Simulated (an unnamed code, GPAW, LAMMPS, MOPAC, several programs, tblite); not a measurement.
## Many methods on one cell: GeSi (honeycomb monolayer)

A free-standing honeycomb monolayer of GeSi, relaxed with r2SCAN in the unnamed code, was computed with several methods. In-plane lattice: a = 3.910 Å, b = 3.910 Å, γ = 120.0°; thickness between the outer nuclei 0.51 Å. Ge is surrounded by 3 Si at 2.31 Å; Si is surrounded by 3 Ge at 2.31 Å. No spin polarisation. The prototype was imposed, so other structures may be more stable.

```yaml
crystal:
  lattice:
    - [3.90971, 0.00000, 0.00000]
    - [-1.95486, 3.38591, 0.00000]
    - [0.00000, 0.00000, 24.60000]
  atoms:
    - { symbol: Ge, position: [0.33333, 0.66667, 0.32290] }
    - { symbol: Si, position: [0.66667, 0.33333, 0.34377] }
```
Two periodic directions, a and b.

Gaps and times are for a single point on this cell. Times are rough, from shared hosts (Arm Neoverse V1), and each method has its own mesh and cell size. PM6 (MOPAC): levels, charges or heat of formation failed a check of plausibility, so no values are given. PM6 (MOPAC), PM7 (MOPAC), GFN1-xTB (tblite), GFN2-xTB (tblite) treat a cluster of cells at its zone centre, which samples few k points: where these miss a band edge, the gap comes out too large for that reason alone. Gaps from k meshes are read at a limited set of points (mesh, symmetry points, PBE's band edges), so each method's own least gap may be somewhat smaller. Force fields have no electrons; where one was fitted to this phase, its volume and modulus reflect the fit. xTB and the PM methods were fitted mostly to molecules, and can miss a solid's gap by electronvolts. Minimal bases can be far off for gaps. d marks a direct gap, i an indirect one (no mark: not told apart), a dash a value that wasn't computed or didn't pass its checks.

| method | kind | gap (eV) | atoms computed | processor time |
| --- | --- | --- | --- | --- |
| SiCGe.tersoff (LAMMPS) | force field | – | 2 | – |
| PM7 (MOPAC) | semi-empirical | 4.29 | 18 | – |
| PM6 (MOPAC) | semi-empirical | – | 18 | – |
| GFN1-xTB (tblite) | tight binding | 0.34 | 18 | – |
| GFN2-xTB (tblite) | tight binding | 0.22 | 18 | – |
| light PBE (260 eV and a coarse mesh) | light plane-wave | 0.01 | 2 | 3.9 s |
| PBE/single zeta (GPAW) | small basis | 0.04 d | 2 | – |
| PBE | semilocal | 0.01 | 2 | 13 s |
| r2SCAN | semilocal | 0.04 d | 2 | 36 s |

Relaxed on its own, the cell leaves this structure with SiCGe.tersoff (LAMMPS), so no volume is listed.

With PBE the bands overlap or touch, or nearly. Semilocal functionals can close a real gap, so this doesn't show a metal; small gaps of other methods may in turn close between the points read or with spin-orbit coupling, and the solid may be a semimetal.

The runs are scalar-relativistic, without spin-orbit coupling.
